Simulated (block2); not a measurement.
# OZr (ZrO), step by step

We compute the energy (singlet OZr, IC-MRCISD(4,5)/def2-SVP), then the energy (singlet OZr, IC-MRCISD(4,5)/def2-SVP), then the energy (triplet OZr, IC-MRCISD(4,5)/def2-SVP) of OZr and its partners. 

The calculation is run with block2 0.5.4.

### Step 1. The molecule

The species is OZr (2 atoms), typed as a singlet with charge 0. As SMILES, `[O][Zr]`. Geometry: the measured bond length.

Bond lengths: O1–Zr2 1.712 Å.

### Step 2. The energy at IC-MRCISD(4,5)/def2-SVP (core potential) (run 1)

Input file job.py:

```python
import numpy as np
from pyscf import gto, mcscf, mp, scf
from pyblock2.icmr.icmrcisd_full import WickICMRCISD

mol = gto.M(atom="""
O      0.000000     0.000000     0.000000
Zr     0.000000     0.000000     1.711600
""", basis="def2-svp", ecp="def2-svp", charge=0, verbose=3, max_memory=2000)
print("basis functions          = %d" % (mol.nao))
mf = scf.RHF(mol)
mf.conv_tol = 1e-10
mf.max_cycle = 200
mf.kernel()
if not mf.converged:
    mf = mf.newton().run(mf.mo_coeff, mf.mo_occ)
print("E(HF)                    = %.10f" % (mf.e_tot))
occ_no, mo = mcscf.addons.make_natural_orbitals(mp.MP2(mf, frozen=1).run())
mf.mo_coeff = mo
mc = mcscf.CASSCF(mf, 5, 4)
mc.fcisolver.conv_tol = 1e-12
mc.fix_spin_(ss=0)
mc.max_cycle_macro = 50
mc.conv_tol = 1e-7
mc.canonicalization = True
mc.verbose = 4
mc.kernel(mf.mo_coeff)
print("CASSCF converged:", mc.converged)
print(f"E(CASSCF)                = {mc.e_tot:.10f}")
dm1 = mc.fcisolver.make_rdm1(mc.ci, 5, mc.nelecas)
print("occupation numbers       =", np.round(np.linalg.eigvalsh(dm1)[::-1], 5).tolist())
post = WickICMRCISD(mc).run()
print(f"dynamic correlation      = {post.e_tot - mc.e_tot:.10f}")
print(f"total energy             = {post.e_tot:.10f}")
```

On the command line:

```
$ python job.py
```

The log of the run:

```text
ECP def2-svp not found for  O
basis functions          = 45
converged SCF energy = -121.279649413785
E(HF)                    = -121.2796494138
E(RMP2) = -121.726129509421  E_corr = -0.446480095636424
E(SCS-RMP2) = -121.69795175662  E_corr = -0.418302342834936

[... 22 lines left out ...]
sorting_mo_energy = False
[... 47 lines left out ...]
1-step CASSCF converged in  15 macro (241 JK  43 micro) steps
[... 2 lines left out ...]
CASSCF energy = -121.355138969108
[... 1 line left out ...]
CASSCF converged: True
[... 1 line left out ...]
occupation numbers       = [1.95826, 1.94829, 0.05086, 0.04118, 0.00141]
```

Run time: 5.5 min. Hardware: 1 thread of Intel Xeon at 2.50GHz (Skylake/Cascade Lake), shared host.

The run was cut off at its time limit.

### Step 3. The distorted shape: a single-point energy at IC-MRCISD(4,5)/def2-SVP (core potential) (run 2)

Input file casscf_dmrg.py:

```python
import numpy as np
from pyscf import gto, mcscf, mp, scf
from pyblock2.icmr.icmrcisd_full import WickICMRCISD

geom = """
O      0.000000     0.000000    -0.513500
Zr     0.000000     0.000000     1.711600
"""
mol = gto.M(
    atom=geom,
    basis="def2-svp",
    ecp="def2-svp",
    verbose=3,
)
print("nao                      = %d" % (mol.nao))
mf = scf.RHF(mol)
mf.conv_tol = 1e-10
mf.max_cycle = 200
mf.kernel()
if not mf.converged:
    mf = mf.newton().run(mf.mo_coeff, mf.mo_occ)
print("SCF energy               = %.10f" % (mf.e_tot))
# natural orbitals of MP2 give a compact matrix product state
occ_no, mo = mcscf.addons.make_natural_orbitals(mp.MP2(mf, frozen=1).run())
mf.mo_coeff = mo
mc = mcscf.CASSCF(mf, 5, 4)
mc.fcisolver.conv_tol = 1e-12
mc.fix_spin_(ss=0)
mc.max_cycle_macro = 50
mc.conv_tol = 1e-7
mc.canonicalization = True
mc.verbose = 4
mc.kernel(mf.mo_coeff)
print("CASSCF converged:", mc.converged)
print("E(CASSCF)                = %.10f" % (mc.e_tot))
dm1 = mc.fcisolver.make_rdm1(mc.ci, 5, mc.nelecas)
print("NOONs                    =", np.round(np.linalg.eigvalsh(dm1)[::-1], 5).tolist())
post = WickICMRCISD(mc).run()
print("dynamic correlation      = %.10f" % (post.e_tot - mc.e_tot))
print(f"total energy             = {post.e_tot:.10f}")
```

On the command line:

```
$ python casscf_dmrg.py
```

The log of the run:

```text
ECP def2-svp not found for  O
nao                      = 45
converged SCF energy = -121.12823424401
SCF energy               = -121.1282342440
E(RMP2) = -121.615980384264  E_corr = -0.487746140253758
E(SCS-RMP2) = -121.586040603316  E_corr = -0.457806359306077

[... 22 lines left out ...]
sorting_mo_energy = False
[... 35 lines left out ...]
1-step CASSCF converged in   9 macro (154 JK  34 micro) steps
[... 2 lines left out ...]
CASSCF energy = -121.254389464860
[... 1 line left out ...]
CASSCF converged: True
[... 1 line left out ...]
NOONs                    = [1.90857, 1.75717, 0.23823, 0.09108, 0.00495]
```

Run time: 5.4 min. Hardware: 1 thread of Intel Xeon at 2.50GHz (Skylake/Cascade Lake), shared host.

Time ran out before the run finished.

### Step 4. The triplet: a single-point energy at IC-MRCISD(4,5)/def2-SVP (core potential) (run 3)

Input file dmrgscf.py:

```python
import numpy as np
from pyscf import gto, mcscf, mp, scf
from pyblock2.icmr.icmrcisd_full import WickICMRCISD

mol = gto.M(atom="""
O      0.000000     0.000000     0.000000
Zr     0.000000     0.000000     1.711600
""", basis="def2-svp", ecp="def2-svp", spin=2, verbose=3, max_memory=2000)
print("basis functions: %d" % (mol.nao))
mf = scf.ROHF(mol)
mf.conv_tol = 1e-10
mf.max_cycle = 200
mf.kernel()
if not mf.converged:
    mf = mf.newton().run(mf.mo_coeff, mf.mo_occ)
print(f"E(SCF): {mf.e_tot:.10f}")
# natural orbitals of MP2 give a compact matrix product state
occ_no, mo = mcscf.addons.make_natural_orbitals(mp.MP2(mf.to_uhf(), frozen=1).run())
mf.mo_coeff = mo
mc = mcscf.CASSCF(mf, 5, 4)
mc.fcisolver.conv_tol = 1e-12
mc.fix_spin_(ss=2)
mc.max_cycle_macro = 50
mc.conv_tol = 1e-7
mc.canonicalization = True
mc.verbose = 4
mc.kernel(mf.mo_coeff)
print("CASSCF converged:", mc.converged)
print(f"CASSCF energy: {mc.e_tot:.10f}")
dm1 = mc.fcisolver.make_rdm1(mc.ci, 5, mc.nelecas)
print("NOONs:", np.round(np.linalg.eigvalsh(dm1)[::-1], 5).tolist())
post = WickICMRCISD(mc).run()
print(f"dynamic correlation: {post.e_tot - mc.e_tot:.10f}")
print(f"E(final): {post.e_tot:.10f}")
```

On the command line:

```
$ python dmrgscf.py
```

The log of the run:

```text
ECP def2-svp not found for  O
basis functions: 45
converged SCF energy = -121.301513382414
E(SCF): -121.3015133824
E(UMP2) = -121.711424480958  E_corr = -0.409911098544034
E(SCS-UMP2) = -121.681817338247  E_corr = -0.380303955832704

******** <class 'pyscf.mcscf.mc1step.CASSCF'> ********
CAS (3e+1e, 5o), ncore = 8, nvir = 32
max_cycle_macro = 50
max_cycle_micro = 4
conv_tol = 1e-07
conv_tol_grad = None
orbital rotation max_stepsize = 0.02
orbital rotation threshold for CI restart = 0.01
augmented hessian ah_max_cycle = 30
augmented hessian ah_conv_tol = 1e-12
augmented hessian ah_linear dependence = 1e-14
augmented hessian ah_level shift = 1e-08
augmented hessian ah_start_tol = 2.5
augmented hessian ah_start_cycle = 3
augmented hessian ah_grad_trust_region = 3
kf_trust_region = 3
kf_interval = 4
ci_response_space = 4
ci_grad_trust_region = 3
with_dep4 0
natorb = False
canonicalization = True
sorting_mo_energy = False
ao2mo_level = 2
chkfile = tmphj18w_ho
max_memory 2000 MB (current use 313 MB)
internal_rotation = False
******** <class 'pyscf.fci.addons.SpinPenaltyFCISolver'> ********
max. cycles = 50
conv_tol = 1e-12
davidson only = True
linear dependence = 1e-12
level shift = 0.001
max iter space = 12
max_memory 2000 MB
nroots = 1
pspace_size = 400
spin = None
CASCI E = -121.320509720302  S^2 = 2.0000000
Set conv_tol_grad to 0.000316228
macro iter   1 ( 21 JK    4 micro), CASSCF E = -121.322423666401  dE = -1.91394610e-03  S^2 = 2.0000000
               |grad[o]|=0.0532  |grad[c]|=0.00554  |ddm|=0.0251  |maxRot[o]|=0.191
macro iter   2 ( 21 JK    4 micro), CASSCF E = -121.323148550872  dE = -7.24884471e-04  S^2 = 2.0000000
               |grad[o]|=0.0252  |grad[c]|=0.00245  |ddm|=0.00434  |maxRot[o]|=0.301
macro iter   3 ( 21 JK    4 micro), CASSCF E = -121.323847707220  dE = -6.99156347e-04  S^2 = 2.0000000
               |grad[o]|=0.0217  |grad[c]|=0.00262  |ddm|=0.00961  |maxRot[o]|=0.285
macro iter   4 ( 14 JK    4 micro), CASSCF E = -121.324033417834  dE = -1.85710614e-04  S^2 = 2.0000000
               |grad[o]|=0.0126  |grad[c]|=0.00286  |ddm|=0.0162  |maxRot[o]|= 0.11
macro iter   5 ( 14 JK    4 micro), CASSCF E = -121.324039073065  dE = -5.65523155e-06  S^2 = 2.0000000
               |grad[o]|=0.00215  |grad[c]|=0.000396  |ddm|=0.00358  |maxRot[o]|=0.00357
macro iter   6 ( 12 JK    4 micro), CASSCF E = -121.324039285799  dE = -2.12733795e-07  S^2 = 2.0000000
               |grad[o]|=0.000393  |grad[c]|=0.000107  |ddm|=0.000767  |maxRot[o]|=0.00105
macro iter   7 (  4 JK    1 micro), CASSCF E = -121.324039293558  dE = -7.75904141e-09  S^2 = 2.0000000
               |grad[o]|=0.000104  |grad[c]|=4.73e-05  |ddm|=8.51e-05  |maxRot[o]|=0.000531
1-step CASSCF converged in   7 macro (107 JK  25 micro) steps
CASSCF canonicalization
Density matrix diagonal elements [1.96541755e+00 9.99999994e-01 1.00002861e+00 3.40422010e-02
 5.11645606e-04]
CASSCF energy = -121.324039293558
CASCI E = -121.324039293558  E(CI) = -3.51564367267548  S^2 = 2.0000000
CASSCF converged: True
CASSCF energy: -121.3240392936
NOONs: [1.96814, 1.00001, 1.0, 0.03134, 0.00051]
```

Wall time 5.5 min (1 thread of Intel Xeon at 2.50GHz (Skylake/Cascade Lake), shared host).

The run was cut off at its time limit.

### Step 5. What came out

```
                      quantity                value
run 1, IC-MRCISD(4,5)/def2-SVP  no result (timeout)
               distorted shape  no result (timeout)
                       triplet  no result (timeout)
```

